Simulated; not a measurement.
# Rh: pressure up to the limit of the methods, part 2 of 3

Aim: compress Rh (fcc type) step by step, far beyond the usual range, and follow pressure and electronic structure. The runs shown use PAW. Its runs: cell relaxed at zero pressure (PAW); volume scaled by 1 (PAW); volume scaled by 0.94 (PAW); volume scaled by 0.88 (PAW and PAW (cutoff 600 eV)); volume scaled by 0.8 (PAW); volume scaled by 0.72 (PAW); volume scaled by 0.64 (PAW); volume scaled by 0.55 (PAW); volume scaled by 0.45 (PAW and PAW (core large)).

DFT LDA; a cell built from a prototype (fcc type), not taken from measurement. The steps go on from the part before.

**4. Volume scaled by 0.94, PAW**

Contents of input.yaml:

```yaml
crystal:
  lattice:
    - [0.0, 1.8385478656, 1.8385478656]
    - [1.8385478656, 0.0, 1.8385478656]
    - [1.8385478656, 1.8385478656, 0.0]
  atoms:
    - { symbol: Rh, position: [0.0, 0.0, 0.0] }
kpoints:
  mp_grid: { grid: [17, 17, 17] }
  band_path:
    path:
      - [0.0, 0.0, 0.0]
      - [0.5, 0.0, 0.5]
      - [0.625, 0.25, 0.625]
      - [0.375, 0.375, 0.75]
      - [0.0, 0.0, 0.0]
      - [0.5, 0.5, 0.5]
      - [0.5, 0.25, 0.75]
      - [0.5, 0.0, 0.5]
    npoints: 8
scf:
  occupations: { method: fermi_dirac, width: 0.05 }
hamiltonian:
  xc: lda
  pseudopotentials: { kind: paw }
output:
  forces: true
  stress: true
  eigenvalues: true
  populations: true
  dos: { projected: true, de: 0.2, e_range: [-14, 8] }
```

Launch:

```console
dft run input.yaml --threads 1 --pin off --max-ram 2048MiB --backend cpu --events-out ev --progress --plain --runs-dir out
```

Standard output, shortened:

```text
[...]
Pseudopotentials: kind: paw
Pseudopotential: Rh, paw, valence charge 17, recommended cutoff 420 eV (normal)
Functional definition: SPW92
[...]
Crystal: 1 atoms, lattice volume = 12.430 Å³
Basis set: ecut = 420 eV, 259 PW (Γ)
Bands: 13, of which v1, the nominal top of the filled ones, is band 9 counted from 1 (8 counted from 0)
Symmetry: 48 space group operations
[...]
       -0.000000      22.939667       0.000000
        0.000000       0.000000      22.939667
  P = ⅓ Tr σ = 22.9397 GPa (229.397 kbar)
--- Band table (eV; the first three rows and the last of 165) ---
  k-point 0: bands = ["-53.9380", "-21.3118", "-21.3118", "-21.3118", "16.3112", "21.4941", "21.4941", "21.4941", "23.9790", "23.9790", "40.7412", "46.5672", "46.5672"]
[...]
--- Löwdin populations: 1 site ---
  site symbol       q [e]
     0     Rh     16.8919
  spilling = 0.006361 (of n_electrons = 17.000000)
```

Wall time 1.8 s (1 thread of Intel Xeon Platinum 8488C (Sapphire Rapids), shared host); peak memory 0.33 GiB.

Result: pressure 22.94 GPa; no gap.

**5. Volume scaled by 0.88, PAW**

Contents of input.yaml:

```yaml
crystal:
  lattice:
    - [0.0, 1.7985666952, 1.7985666952]
    - [1.7985666952, 0.0, 1.7985666952]
    - [1.7985666952, 1.7985666952, 0.0]
  atoms:
    - { symbol: Rh, position: [0.0, 0.0, 0.0] }
kpoints:
  mp_grid: { grid: [17, 17, 17] }
scf:
  occupations: { method: fermi_dirac, width: 0.05 }
hamiltonian:
  xc: lda
  pseudopotentials: { kind: paw }
output:
  forces: true
  stress: true
  eigenvalues: true
  populations: true
  write_density: true
  write_potential: true
  elf: true
  volumetric_format: npy
```

Launch:

```console
dft run input.yaml --threads 1 --pin off --max-ram 2048MiB --backend cpu --events-out ev --progress --plain --runs-dir out
```

Standard output, shortened:

```text
[...]
[... 3 set-up lines as earlier in the session ...]
[...]
Crystal: 1 atoms, lattice volume = 11.636 Å³
Basis set: ecut = 420 eV, 259 PW (Γ)
Bands: 13, of which v1, the nominal top of the filled ones, is band 9 counted from 1 (8 counted from 0)
[... 1 set-up line as earlier in the session ...]
[...]
        0.000000      55.876743       0.000000
        0.000000       0.000000      55.876743
  P = ⅓ Tr σ = 55.8767 GPa (558.767 kbar)
--- Band table (eV; the first three rows and the last of 165) ---
  k-point 0: bands = ["-52.0193", "-19.2613", "-19.2613", "-19.2613", "17.9802", "23.2794", "23.2794", "23.2794", "26.0303", "26.0303", "42.7351", "48.9300", "48.9300"]
[...]
--- Löwdin populations: 1 site ---
  site symbol       q [e]
     0     Rh     16.8917
  spilling = 0.006369 (of n_electrons = 17.000000)
```

It took 1.8 s on 1 thread of Intel Xeon Platinum 8488C (Sapphire Rapids), shared host; peak memory 0.34 GiB.

In short: pressure 55.88 GPa; no gap.

The fields are shown in the conventional cell of this run's space group, carried over from its grid by interpolation.

Density in a lattice plane of the grid's cell (edges 3.60 and 3.60 Å, at 0.000 of the third edge), which holds Rh.

Values in e/Å³, 12 rows by 12 columns:
```
11.52  8.52  3.69  1.04  0.38  0.27  0.25  0.27  0.38  1.04  3.69  8.53
 5.16  3.69  1.50  0.63  0.40  0.38  0.39  0.38  0.40  0.62  1.51  3.69
 1.35  1.04  0.63  0.52  0.63  1.04  1.35  1.04  0.62  0.52  0.62  1.04
 0.39  0.38  0.40  0.63  1.50  3.69  5.16  3.69  1.51  0.62  0.40  0.38
 0.25  0.27  0.38  1.04  3.69  8.52 11.52  8.53  3.69  1.04  0.38  0.27
 0.22  0.25  0.39  1.35  5.16 11.52 15.19 11.52  5.16  1.35  0.39  0.25
 0.25  0.27  0.38  1.04  3.69  8.53 11.52  8.52  3.69  1.04  0.38  0.27
 0.39  0.38  0.40  0.62  1.51  3.69  5.16  3.69  1.50  0.63  0.40  0.38
 1.35  1.04  0.62  0.52  0.62  1.04  1.35  1.04  0.63  0.52  0.63  1.04
 5.16  3.69  1.51  0.62  0.40  0.38  0.39  0.38  0.40  0.63  1.50  3.69
11.52  8.53  3.69  1.04  0.38  0.27  0.25  0.27  0.38  1.04  3.69  8.52
15.19 11.52  5.16  1.35  0.39  0.25  0.22  0.25  0.39  1.35  5.16 11.52
```
Columns run along the first of these edges and rows up along the second, over one cell in 12 and 12 even steps from the bottom left corner. Atoms in the plane (fractional): Rh at (0.00, 0.00), Rh at (0.50, 0.50).

ELF in the same plane.

Values, 12 rows by 12 columns:
```
0.77 0.73 0.59 0.32 0.22 0.22 0.20 0.22 0.22 0.32 0.59 0.73
0.68 0.59 0.39 0.26 0.26 0.22 0.21 0.22 0.25 0.26 0.39 0.59
0.38 0.32 0.26 0.26 0.26 0.32 0.38 0.32 0.26 0.26 0.26 0.32
0.21 0.22 0.26 0.26 0.39 0.59 0.68 0.59 0.39 0.26 0.25 0.22
0.20 0.22 0.22 0.32 0.59 0.73 0.77 0.73 0.59 0.32 0.22 0.22
0.20 0.20 0.21 0.38 0.68 0.77 0.77 0.77 0.68 0.38 0.21 0.20
0.20 0.22 0.22 0.32 0.59 0.73 0.77 0.73 0.59 0.32 0.22 0.22
0.21 0.22 0.25 0.26 0.39 0.59 0.68 0.59 0.39 0.26 0.26 0.22
0.38 0.32 0.26 0.26 0.26 0.32 0.38 0.32 0.26 0.26 0.26 0.32
0.68 0.59 0.39 0.26 0.25 0.22 0.21 0.22 0.26 0.26 0.39 0.59
0.77 0.73 0.59 0.32 0.22 0.22 0.20 0.22 0.22 0.32 0.59 0.73
0.77 0.77 0.68 0.38 0.21 0.20 0.20 0.20 0.21 0.38 0.68 0.77
```
Columns run along the first of these edges and rows up along the second, over one cell in 12 and 12 even steps from the bottom left corner. Atoms in the plane (fractional): Rh at (0.00, 0.00), Rh at (0.50, 0.50).

Both are smooth fields of the valence electrons: close to the nuclei they are not physical.

**6. Volume scaled by 0.88, PAW (cutoff 600 eV)**

input.yaml, as its differences from that of step 5:

```diff
@@ -18,6 +18,3 @@
   eigenvalues: true
-  populations: true
-  write_density: true
-  write_potential: true
-  elf: true
-  volumetric_format: npy
+basis:
+  ecutwfc: 600
```

Launch:

```console
dft run input.yaml --threads 1 --pin off --max-ram 2048MiB --backend cpu --events-out ev --progress --plain --runs-dir out
```

Standard output, shortened:

```text
[...]
[... 3 set-up lines as earlier in the session ...]
[...]
Crystal: 1 atoms, lattice volume = 11.636 Å³
Basis set: ecut = 600 eV, 387 PW (Γ)
Bands: 13, of which v1, the nominal top of the filled ones, is band 9 counted from 1 (8 counted from 0)
[... 1 set-up line as earlier in the session ...]
[...]
  atom   1  Rh    -0.00000000    -0.00000000    -0.00000000
[...]
--- Stress (GPa, compression-positive) ---
       55.841032      -0.000000       0.000000
       -0.000000      55.841032       0.000000
        0.000000      -0.000000      55.841032
  P = ⅓ Tr σ = 55.8410 GPa (558.410 kbar)
--- Band table (eV; the first three rows and the last of 165) ---
  k-point 0: bands = ["-52.0200", "-19.2622", "-19.2622", "-19.2622", "17.9802", "23.2793", "23.2793", "23.2793", "26.0295", "26.0295", "42.7353", "48.9285", "48.9285"]
[...]
```

Wall time 1.7 s (1 thread of Intel Xeon Platinum 8488C (Sapphire Rapids), shared host); peak memory 0.36 GiB.

This run gives: pressure 55.84 GPa; no gap.

**7. Volume scaled by 0.8, PAW**

Contents of input.yaml:

```yaml
crystal:
  lattice:
    - [0.0, 1.7423242667, 1.7423242667]
    - [1.7423242667, 0.0, 1.7423242667]
    - [1.7423242667, 1.7423242667, 0.0]
  atoms:
    - { symbol: Rh, position: [0.0, 0.0, 0.0] }
kpoints:
  mp_grid: { grid: [17, 17, 17] }
scf:
  occupations: { method: fermi_dirac, width: 0.05 }
hamiltonian:
  xc: lda
  pseudopotentials: { kind: paw }
output:
  forces: true
  stress: true
  eigenvalues: true
  populations: true
  write_density: true
  write_potential: true
  elf: true
  volumetric_format: npy
```

Launch:

```console
dft run input.yaml --threads 1 --pin off --max-ram 2048MiB --backend cpu --events-out ev --progress --plain --runs-dir out
```

Standard output, shortened:

```text
[...]
[... 3 set-up lines as earlier in the session ...]
[...]
Crystal: 1 atoms, lattice volume = 10.578 Å³
Basis set: ecut = 420 eV, 181 PW (Γ)
Bands: 13, of which v1, the nominal top of the filled ones, is band 9 counted from 1 (8 counted from 0)
[... 1 set-up line as earlier in the session ...]
[...]
       -0.000000     123.217782      -0.000000
       -0.000000      -0.000000     123.217782
  P = ⅓ Tr σ = 123.2178 GPa (1232.178 kbar)
--- Band table (eV; the first three rows and the last of 165) ---
  k-point 0: bands = ["-49.0547", "-16.0467", "-16.0467", "-16.0467", "20.6522", "26.0465", "26.0465", "26.0465", "29.2279", "29.2279", "45.7727", "52.5258", "52.5258"]
[...]
--- Löwdin populations: 1 site ---
  site symbol       q [e]
     0     Rh     16.8924
  spilling = 0.006330 (of n_electrons = 17.000000)
```

Wall time 1.6 s (1 thread of Intel Xeon Platinum 8488C (Sapphire Rapids), shared host); peak memory 0.34 GiB.

This run gives: pressure 123.22 GPa; no gap.

The fields are shown in the conventional cell of this run's space group, carried over from its grid by interpolation.

Density in a lattice plane of the grid's cell (edges 3.48 and 3.48 Å, at 0.000 of the third edge), which holds Rh.

Ten even steps from '0' (0.26 e/Å³) to '9' (15.20 e/Å³):
```
986531000000000000013568
665321000000000000012356
433210000000000000001233
221100000000000000000112
000000000000000000000000
000000000112221100000000
000000001233433210000000
000000012356665321000000
000000013568986531000000
000000013579997531000000
000000013568986531000000
000000012356665321000000
000000001233433210000000
000000000112221100000000
000000000000000000000000
221100000000000000000112
433210000000000000001233
665321000000000000012356
986531000000000000013568
997531000000000000013579
```
Columns run along the first of these edges and rows up along the second, over one cell in 24 and 20 even steps from the bottom left corner. Atoms in the plane (fractional): Rh at (0.00, 0.00), Rh at (0.50, 0.50).

ELF in the same plane.

Ten even steps from ' ' (0.20) to '@' (0.77):
```
@@@@@@@@%%++--..                  ..--++%%@@@@@@
@@@@@@%%**==::                      ::==**%%@@@@
%%%%##**==::..                      ..::==**##%%
****++--::....          ..          ....::--++**
----::..............::------::..............::--
..          ....::--++******++--::....          
            ..::==**##%%%%%%##**==::..          
            ::==**%%@@@@@@@@@@%%**==::          
          ..--++%%@@@@@@@@@@@@@@%%++--..        
          ..--**%%@@@@@@@@@@@@@@%%**--..        
          ..--++%%@@@@@@@@@@@@@@%%++--..        
            ::==**%%@@@@@@@@@@%%**==::          
            ..::==**##%%%%%%##**==::..          
..          ....::--++******++--::....          
----::..............::------::..............::--
****++--::....          ..          ....::--++**
%%%%##**==::..                      ..::==**##%%
@@@@@@%%**==::                      ::==**%%@@@@
@@@@@@@@%%++--..                  ..--++%%@@@@@@
@@@@@@@@%%**--..                  ..--**%%@@@@@@
```
Columns run along the first of these edges and rows up along the second, over one cell in 24 and 20 even steps from the bottom left corner. Atoms in the plane (fractional): Rh at (0.00, 0.00), Rh at (0.50, 0.50).

Both are smooth fields of the valence electrons: close to the nuclei they are not physical.

**8. Volume scaled by 0.72, PAW**

Contents of input.yaml:

```yaml
crystal:
  lattice:
    - [0.0, 1.6821955841, 1.6821955841]
    - [1.6821955841, 0.0, 1.6821955841]
    - [1.6821955841, 1.6821955841, 0.0]
  atoms:
    - { symbol: Rh, position: [0.0, 0.0, 0.0] }
kpoints:
  mp_grid: { grid: [17, 17, 17] }
scf:
  occupations: { method: fermi_dirac, width: 0.05 }
hamiltonian:
  xc: lda
  pseudopotentials: { kind: paw }
output:
  forces: true
  stress: true
  eigenvalues: true
  populations: true
```

Launch:

```console
dft run input.yaml --threads 1 --pin off --max-ram 2048MiB --backend cpu --events-out ev --progress --plain --runs-dir out
```

Standard output, shortened:

```text
[...]
[... 3 set-up lines as earlier in the session ...]
[...]
Crystal: 1 atoms, lattice volume = 9.520 Å³
Basis set: ecut = 420 eV, 169 PW (Γ)
Bands: 13, of which v1, the nominal top of the filled ones, is band 9 counted from 1 (8 counted from 0)
[... 1 set-up line as earlier in the session ...]
[...]
       -0.000000     233.624349       0.000000
        0.000000       0.000000     233.624349
  P = ⅓ Tr σ = 233.6243 GPa (2336.243 kbar)
--- Band table (eV; the first three rows and the last of 165) ---
  k-point 0: bands = ["-45.5184", "-12.1248", "-12.1248", "-12.1248", "24.0141", "29.3753", "29.3753", "29.3753", "33.1023", "33.1023", "49.3525", "56.7520", "56.7520"]
[...]
--- Löwdin populations: 1 site ---
  site symbol       q [e]
     0     Rh     16.8937
  spilling = 0.006251 (of n_electrons = 17.000000)
```

Wall time 1.6 s (1 thread of Intel Xeon Platinum 8488C (Sapphire Rapids), shared host); peak memory 0.33 GiB.

Result: pressure 233.62 GPa; no gap.

**9. Volume scaled by 0.64, PAW**

Contents of input.yaml:

```yaml
crystal:
  lattice:
    - [0.0, 1.6174305722, 1.6174305722]
    - [1.6174305722, 0.0, 1.6174305722]
    - [1.6174305722, 1.6174305722, 0.0]
  atoms:
    - { symbol: Rh, position: [0.0, 0.0, 0.0] }
kpoints:
  mp_grid: { grid: [17, 17, 17] }
  band_path:
    path:
      - [0.0, 0.0, 0.0]
      - [0.5, 0.0, 0.5]
      - [0.625, 0.25, 0.625]
      - [0.375, 0.375, 0.75]
      - [0.0, 0.0, 0.0]
      - [0.5, 0.5, 0.5]
      - [0.5, 0.25, 0.75]
      - [0.5, 0.0, 0.5]
    npoints: 8
scf:
  occupations: { method: fermi_dirac, width: 0.05 }
hamiltonian:
  xc: lda
  pseudopotentials: { kind: paw }
output:
  forces: true
  stress: true
  eigenvalues: true
  populations: true
  dos: { projected: true, de: 0.2, e_range: [-14, 8] }
  write_density: true
  write_potential: true
  elf: true
  volumetric_format: npy
```

Launch:

```console
dft run input.yaml --threads 1 --pin off --max-ram 2048MiB --backend cpu --events-out ev --progress --plain --runs-dir out
```

Standard output, shortened:

```text
[...]
[... 3 set-up lines as earlier in the session ...]
[...]
Crystal: 1 atoms, lattice volume = 8.463 Å³
Basis set: ecut = 420 eV, 169 PW (Γ)
Bands: 13, of which v1, the nominal top of the filled ones, is band 9 counted from 1 (8 counted from 0)
[... 1 set-up line as earlier in the session ...]
[...]
       -0.000000     418.504373       0.000000
        0.000000       0.000000     418.504373
  P = ⅓ Tr σ = 418.5044 GPa (4185.044 kbar)
--- Band table (eV; the first three rows and the last of 165) ---
  k-point 0: bands = ["-41.2573", "-7.2464", "-7.2464", "-7.2464", "28.3676", "33.4513", "33.4513", "33.4513", "37.8846", "37.8846", "53.6513", "61.8244", "61.8244"]
[...]
--- Löwdin populations: 1 site ---
  site symbol       q [e]
     0     Rh     16.8948
  spilling = 0.006189 (of n_electrons = 17.000000)
```

It took 1.8 s on 1 thread of Intel Xeon Platinum 8488C (Sapphire Rapids), shared host; peak memory 0.32 GiB.

Read from it: pressure 418.50 GPa; no gap.

The fields are shown in the conventional cell of this run's space group, carried over from its grid by interpolation.

Density in a lattice plane of the grid's cell (edges 3.23 and 3.23 Å, at 0.000 of the third edge), which holds Rh.

Ten even steps from ' ' (0.38 e/Å³) to '@' (15.30 e/Å³):
```
@@%%##++--::                          ::--++##%%
##**++==::..                          ..::==++**
====--::....                          ....::--==
::::::..                                  ..::::
..                      ..                      
                  ..::::::::::..                
              ....::--======--::....            
              ..::==++**##**++==::..            
              ::--++##%%@@%%##++--::            
            ..::==**##@@@@@@##**==::..          
              ::--++##%%@@%%##++--::            
              ..::==++**##**++==::..            
              ....::--======--::....            
                  ..::::::::::..                
..                      ..                      
::::::..                                  ..::::
====--::....                          ....::--==
##**++==::..                          ..::==++**
@@%%##++--::                          ::--++##%%
@@@@##**==::..                      ..::==**##@@
```
Columns run along the first of these edges and rows up along the second, over one cell in 24 and 20 even steps from the bottom left corner. Atoms in the plane (fractional): Rh at (0.00, 0.00), Rh at (0.50, 0.50).

ELF in the same plane.

Ten even steps from '0' (0.22) to '9' (0.77):
```
999986310000000001368999
999864210000000001246899
987653100000000000135678
765421000001110000013456
432110001123432110001123
110000012456765431000001
000000135678987653100000
000001246899999864210000
000001368999999986310000
000001468999999986410000
000001368999999986310000
000001246899999864210000
000000135678987653100000
110000013456765421000001
432110001123432110001123
765431000001110000012456
987653100000000000135678
999864210000000001246899
999986310000000001368999
999986410000000001468999
```
Columns run along the first of these edges and rows up along the second, over one cell in 24 and 20 even steps from the bottom left corner. Atoms in the plane (fractional): Rh at (0.00, 0.00), Rh at (0.50, 0.50).

Both are smooth fields of the valence electrons: close to the nuclei they are not physical.

**10. Volume scaled by 0.55, PAW**

Contents of input.yaml:

```yaml
crystal:
  lattice:
    - [0.0, 1.5377528937, 1.5377528937]
    - [1.5377528937, 0.0, 1.5377528937]
    - [1.5377528937, 1.5377528937, 0.0]
  atoms:
    - { symbol: Rh, position: [0.0, 0.0, 0.0] }
kpoints:
  mp_grid: { grid: [17, 17, 17] }
scf:
  occupations: { method: fermi_dirac, width: 0.05 }
hamiltonian:
  xc: lda
  pseudopotentials: { kind: paw }
output:
  forces: true
  stress: true
  eigenvalues: true
  populations: true
  write_density: true
  write_potential: true
  elf: true
  volumetric_format: npy
```

Launch:

```console
dft run input.yaml --threads 1 --pin off --max-ram 2048MiB --backend cpu --events-out ev --progress --plain --runs-dir out
```

Standard output, shortened:

```text
[...]
[... 3 set-up lines as earlier in the session ...]
[...]
Crystal: 1 atoms, lattice volume = 7.273 Å³
Basis set: ecut = 420 eV, 137 PW (Γ)
Bands: 13, of which v1, the nominal top of the filled ones, is band 9 counted from 1 (8 counted from 0)
[... 1 set-up line as earlier in the session ...]
[...]
       -0.000000     791.894170       0.000000
       -0.000000       0.000000     791.894170
  P = ⅓ Tr σ = 791.8942 GPa (7918.942 kbar)
--- Band table (eV; the first three rows and the last of 165) ---
  k-point 0: bands = ["-35.3399", "-0.1247", "-0.1247", "-0.1247", "35.0855", "39.2865", "39.2865", "39.2865", "44.7974", "44.7974", "59.6798", "68.9587", "68.9587"]
[...]
--- Löwdin populations: 1 site ---
  site symbol       q [e]
     0     Rh     16.8933
  spilling = 0.006277 (of n_electrons = 17.000000)
```

Run time: 1.5 s. Hardware: 1 thread of Intel Xeon Platinum 8488C (Sapphire Rapids), shared host; peak memory 0.33 GiB.

This run gives: pressure 791.89 GPa; no gap.

The fields are shown in the conventional cell of this run's space group, carried over from its grid by interpolation.

Density in a lattice plane of the grid's cell (edges 3.08 and 3.08 Å, at 0.000 of the third edge), which holds Rh.

Ten even steps from ' ' (0.50 e/Å³) to '@' (15.38 e/Å³):
```
@@%%##++==::..                      ..::==++##%%
##**++==--..                          ..--==++**
++====--::..                          ..::--====
--::::....                              ....::::
......              ..........              ....
                ....::::--::::....              
              ..::--====++====--::..            
              ..--==++**##**++==--..            
            ..::==++##%%@@%%##++==::..          
            ..::==**%%@@@@@@%%**==::..          
            ..::==++##%%@@%%##++==::..          
              ..--==++**##**++==--..            
              ..::--====++====--::..            
                ....::::--::::....              
......              ..........              ....
--::::....                              ....::::
++====--::..                          ..::--====
##**++==--..                          ..--==++**
@@%%##++==::..                      ..::==++##%%
@@@@%%**==::..                      ..::==**%%@@
```
Columns run along the first of these edges and rows up along the second, over one cell in 24 and 20 even steps from the bottom left corner. Atoms in the plane (fractional): Rh at (0.00, 0.00), Rh at (0.50, 0.50).

ELF in the same plane.

Values, 12 rows by 12 columns:
```
0.76 0.74 0.64 0.41 0.26 0.24 0.24 0.24 0.26 0.41 0.64 0.74
0.70 0.64 0.49 0.31 0.25 0.26 0.26 0.26 0.25 0.31 0.49 0.64
0.47 0.41 0.31 0.26 0.31 0.41 0.47 0.41 0.31 0.25 0.31 0.41
0.26 0.26 0.25 0.31 0.49 0.64 0.70 0.64 0.49 0.31 0.25 0.26
0.24 0.24 0.26 0.41 0.64 0.74 0.76 0.74 0.64 0.41 0.26 0.24
0.24 0.24 0.26 0.47 0.70 0.76 0.76 0.76 0.70 0.47 0.26 0.24
0.24 0.24 0.26 0.41 0.64 0.74 0.76 0.74 0.64 0.41 0.26 0.24
0.26 0.26 0.25 0.31 0.49 0.64 0.70 0.64 0.49 0.31 0.25 0.26
0.47 0.41 0.31 0.25 0.31 0.41 0.47 0.41 0.31 0.26 0.31 0.41
0.70 0.64 0.49 0.31 0.25 0.26 0.26 0.26 0.25 0.31 0.49 0.64
0.76 0.74 0.64 0.41 0.26 0.24 0.24 0.24 0.26 0.41 0.64 0.74
0.76 0.76 0.70 0.47 0.26 0.24 0.24 0.24 0.26 0.47 0.70 0.76
```
Columns run along the first of these edges and rows up along the second, over one cell in 12 and 12 even steps from the bottom left corner. Atoms in the plane (fractional): Rh at (0.00, 0.00), Rh at (0.50, 0.50).

Both are smooth fields of the valence electrons: close to the nuclei they are not physical.

[end of part 2 of 3]
